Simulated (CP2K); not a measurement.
# PM3 run of CH5AlBNO (SMILES [CH3][Al]1[NH][B]1O)

What is the vertical electron affinity of CH5AlBNO at PM3? 

The results are computed with CP2K 2026.2.

**1. Starting point**

CH5AlBNO has 10 atoms, charge 0, and is taken as a singlet. As SMILES, `[CH3][Al]1[NH][B]1O`. The shape comes from GFN2-xTB, which is rough for such elements, and wasn't checked as a minimum. This is one conformer, not always the lowest.

Bond lengths: C1–Al2 2.000 Å, Al2–N3 1.855 Å, Al2–B4 1.995 Å, N3–B4 1.429 Å, B4–O5 1.345 Å, C1–H6 1.099 Å, C1–H7 1.097 Å, C1–H8 1.097 Å, N3–H9 1.018 Å, O5–H10 0.953 Å. Some angles: C1–Al2–N3 132.2°, C1–Al2–B4 175.6°, N3–Al2–B4 43.4°, Al2–N3–B4 73.5°, Al2–B4–N3 63.1°, Al2–B4–O5 167.7°, N3–B4–O5 129.2°, Al2–C1–H6 110.4°, Al2–C1–H7 112.8°, Al2–C1–H8 112.8°.

**2. Energy and gradient at PM3**

molecule.xyz

```xyz
10

C     -1.858000    -1.327200    -0.110260
Al    -0.329910    -0.041470    -0.212130
N      1.218210     0.135900     0.793470
B      1.255620     1.168820    -0.193130
O      2.192380     2.111000    -0.403300
H     -1.684340    -2.066270     0.683680
H     -2.811530    -0.835540     0.117100
H     -2.003310    -1.888810    -1.041060
H      1.958560     0.012450     1.481290
H      2.062350     2.731110    -1.115670
```

job.inp

```
&GLOBAL
 PROJECT_NAME job
 RUN_TYPE ENERGY_FORCE
 PRINT_LEVEL MEDIUM
&END GLOBAL
&FORCE_EVAL
 METHOD Quickstep
 &DFT
  # Quickstep
  &QS
   METHOD PM3
   EPS_DEFAULT 1.0E-10
   &SE
    &COULOMB
     CUTOFF [angstrom] 50
     RC_RANGE [angstrom] 0
    &END COULOMB
    &EXCHANGE
     CUTOFF [angstrom] 50
     RC_RANGE [angstrom] 0
    &END EXCHANGE
   &END SE
  &END QS
  &POISSON
   PERIODIC NONE
   POISSON_SOLVER ANALYTIC
  &END POISSON
  # SCF settings
  &SCF
   SCF_GUESS ATOMIC
   EPS_SCF 1.0E-07
   MAX_SCF 40
   &OT
    MINIMIZER DIIS
    PRECONDITIONER FULL_SINGLE_INVERSE
   &END OT
   &OUTER_SCF
    EPS_SCF 1.0E-07
    MAX_SCF 8
   &END OUTER_SCF
  &END SCF
  &PRINT
   &MOMENTS
    PERIODIC F
    REFERENCE COM
    MAX_MOMENT 1
   &END MOMENTS
   &MO_CUBES
    NLUMO 1
    NHOMO -1
    WRITE_CUBE F
   &END MO_CUBES
   &HIRSHFELD OFF
   &END HIRSHFELD
  &END PRINT
 &END DFT
 &SUBSYS
  # vacuum box
  &CELL
   ABC 13 12.8 10.6
   PERIODIC NONE
  &END CELL
  &TOPOLOGY
   COORD_FILE_NAME molecule.xyz
   COORD_FILE_FORMAT XYZ
   &CENTER_COORDINATES
   &END CENTER_COORDINATES
  &END TOPOLOGY
 &END SUBSYS
 &PRINT
  &FORCES ON
  &END FORCES
 &END PRINT
&END FORCE_EVAL
```

The run is started by

```console
$ OMP_NUM_THREADS=1 cp2k.psmp -i job.inp -o job.out
```

What it wrote:

```text
CP2K| version string:                                       CP2K version 2026.2
[...]
 GLOBAL| Method name                                                        CP2K
[...]
 GLOBAL| Run type                                                   ENERGY_FORCE
[...]
                             - Atoms:                                         10
[...]
                             - Spherical basis functions:                     25
[...]
 Number of electrons:                                                         26
[...]
     1 OT DIIS     0.80E-01    0.0     0.30311870       -22.8565462283 -2.29E+01
[...]
    40 OT DIIS     0.80E-01    0.0     0.00000010       -27.9449336211 -1.45E-12
  *** SCF run converged in    40 steps ***
  Core-core repulsion energy [eV]:                           1446.69815230100380
  Core Hamiltonian energy [eV]:                             -1197.68718238121892
  Two-electron integral energy [eV]:                        -2018.86257106139419
  Electronic energy [eV]:                                   -2207.11846791191601
  Total energy [eV]:                                         -760.42031561091221
  Atomic reference energy [eV]:                               758.04875980922066
  Heat of formation [kcal/mol]:                               -54.68938033395374
[...]
 SE_DIPOLE| Moment [Debye]         -0.98562903      -0.62678784      -0.13176295
 SE_DIPOLE| Derivative [a.u.]       0.00000000       0.00000000       0.00000000
 *** WARNING in qs_scf_post_se.F:140 :: Printing of MO cube files not ***
 *** implemented for Semi-Empirical method.                           ***
 ENERGY| Total FORCE_EVAL ( QS ) energy [hartree]            -27.944933621143889
 FORCES| Atomic forces [hartree/bohr]
 FORCES|   Atom     x               y               z               |f|
 FORCES|      1  8.54211234E-03  1.39032459E-02 -7.80589494E-03   1.80886685E-02
 FORCES|      2  2.97380419E-02 -2.84626283E-02  5.08048308E-02   6.53880966E-02
 FORCES|      3 -1.94895721E-02  5.59328016E-03 -2.02010516E-02   2.86218568E-02
 FORCES|      4 -9.66416753E-03  3.51985727E-03 -1.08664220E-02   1.49621073E-02
 FORCES|      5  1.50417579E-02  7.13415397E-03  4.38439538E-03   1.72155034E-02
 FORCES|      6  4.38389700E-03  7.48506846E-03 -3.72669887E-03   9.44103210E-03
 FORCES|      7  6.09797260E-03  9.13959125E-04 -1.42208400E-03   6.32794706E-03
 FORCES|      8  2.95775100E-03  4.67319684E-03  3.00250280E-03   6.29301857E-03
 FORCES|      9 -2.67412935E-02 -3.39180091E-04 -2.01389068E-02   3.34781628E-02
 FORCES|     10 -1.08664996E-02 -1.44209533E-02  5.96932916E-03   1.90178232E-02
 FORCES| Sum     8.46545056E-16  7.35522754E-16  5.27355937E-16
 FORCES| Total atomic force                                       1.23924838E-15
[...]
```

Wall time 0.89 s (1 thread of Arm Neoverse V1, shared host).

**3. The doublet anion, same level**

molecule.xyz is that of step 2.

Edit job.inp of step 2 so:

```diff
@@ -5,2 +5,3 @@
 &END GLOBAL
+
 &FORCE_EVAL
@@ -8,3 +9,5 @@
  &DFT
-  # Quickstep
+  CHARGE -1
+  MULTIPLICITY 2
+  SPIN_POLARIZED T
   &QS
@@ -27,3 +30,2 @@
   &END POISSON
-  # SCF settings
   &SCF
@@ -31,11 +33,10 @@
    EPS_SCF 1.0E-07
-   MAX_SCF 40
-   &OT
-    MINIMIZER DIIS
-    PRECONDITIONER FULL_SINGLE_INVERSE
-   &END OT
-   &OUTER_SCF
-    EPS_SCF 1.0E-07
-    MAX_SCF 8
-   &END OUTER_SCF
+   MAX_SCF 80
+   &DIAGONALIZATION
+    ALGORITHM STANDARD
+   &END DIAGONALIZATION
+   &MIXING
+    METHOD DIRECT_P_MIXING
+    ALPHA 0.4
+   &END MIXING
   &END SCF
@@ -47,7 +48,11 @@
    &END MOMENTS
-   &MO_CUBES
-    NLUMO 1
-    NHOMO -1
-    WRITE_CUBE F
-   &END MO_CUBES
+   &MO ON
+    ENERGIES T
+    OCCUPATION_NUMBERS T
+    NDIGITS 6
+    &EACH
+     QS_SCF 0
+    &END EACH
+    ADD_LAST NUMERIC
+   &END MO
    &HIRSHFELD OFF
@@ -57,5 +62,4 @@
  &SUBSYS
-  # vacuum box
   &CELL
-   ABC 13 12.8 10.6
+   ABC [angstrom] 13 12.8 10.6
    PERIODIC NONE
```

The run is started by

```console
$ OMP_NUM_THREADS=1 cp2k.psmp job.inp > job.out
```

What it wrote:

```text
CP2K| version string:                                       CP2K version 2026.2
[...]
 GLOBAL| Method name                                                        CP2K
[...]
 GLOBAL| Run type                                                   ENERGY_FORCE
[...]
                             - Atoms:                                         10
[...]
                             - Spherical basis functions:                     25
[...]
 Number of electrons:                                                         14
[...]
     1 P_Mix/Diag. 0.40E+00    0.0     0.40500155       -21.8656242235 -2.19E+01
[...]
    56 DIIS/Diag.  0.70E-07    0.0     0.00000009       -28.0476598146 -1.21E-13
  *** SCF run converged in    56 steps ***
  Core-core repulsion energy [eV]:                           1446.69815230100380
  Core Hamiltonian energy [eV]:                             -1216.97256145276469
  Two-electron integral energy [eV]:                        -1985.88245668294553
  Electronic energy [eV]:                                   -2209.91378979423780
  Total energy [eV]:                                         -763.21563749323354
  Atomic reference energy [eV]:                               758.04875980922066
  Heat of formation [kcal/mol]:                              -119.15103941406484
[...]
 SE_DIPOLE| Moment [Debye]         -2.92625184      -1.67396064      -0.58456676
 SE_DIPOLE| Derivative [a.u.]       0.00000000       0.00000000       0.00000000
 ENERGY| Total FORCE_EVAL ( QS ) energy [hartree]            -28.047659814601779
 FORCES| Atomic forces [hartree/bohr]
 FORCES|   Atom     x               y               z               |f|
 FORCES|      1 -9.10912665E-03 -2.57255756E-05 -7.04744510E-03   1.15170887E-02
 FORCES|      2  1.27331086E-02 -2.34329052E-02  3.26928742E-02   4.21907232E-02
 FORCES|      3  2.28952360E-03  2.25433996E-02 -2.03444575E-02   3.04523190E-02
 FORCES|      4 -8.10225966E-03 -1.72033256E-02  1.07271454E-02   2.18328347E-02
 FORCES|      5  2.86965382E-02  2.07331728E-02  1.47812613E-03   3.54336085E-02
 FORCES|      6  4.44734308E-03  7.51957892E-03 -3.77146302E-03   9.51561143E-03
 FORCES|      7  6.55648149E-03  3.07038212E-04 -1.14393116E-03   6.66260463E-03
 FORCES|      8  3.15106246E-03  4.51050612E-03  3.70381887E-03   6.63265666E-03
 FORCES|      9 -2.73283153E-02  8.76774344E-04 -2.17459353E-02   3.49355299E-02
 FORCES|     10 -1.33343558E-02 -1.58285136E-02  5.45126748E-03   2.14024112E-02
 FORCES| Sum    -2.84494650E-16 -9.15933995E-16 -5.41233725E-16
 FORCES| Total atomic force                                       1.10127482E-15
[...]
```

It took 0.38 s on 1 thread of Arm Neoverse V1, shared host.

**4. Outcome**

Level: PM3.

| quantity | value |
| --- | --- |
| singlet CH5AlBNO: total energy | -27.94493 Eh |
| singlet CH5AlBNO: dipole moment | 1.18 D |
| singlet CH5AlBNO: heat of formation at this unrelaxed shape | -54.7 kcal/mol |
| singlet CH5AlBNO: largest force on an atom | 3.362 eV/Å |
| doublet anion: total energy | -28.04766 Eh |
| doublet anion: HOMO energy (highest over α and β) | -3.13 eV |
| doublet anion: heat of formation at this unrelaxed shape | -119.2 kcal/mol |
| doublet anion: largest force on an atom | 2.170 eV/Å |
| vertical electron affinity (to the doublet anion) | 2.795 eV |

In words: At fixed nuclei the extra electron is bound by 2.80 eV (64 kcal/mol). The largest force (singlet CH5AlBNO) is 3.36 eV/Å: the shape isn't a stationary point for this species at this level. A minimal valence basis can't be trusted even for the sign of an electron affinity.
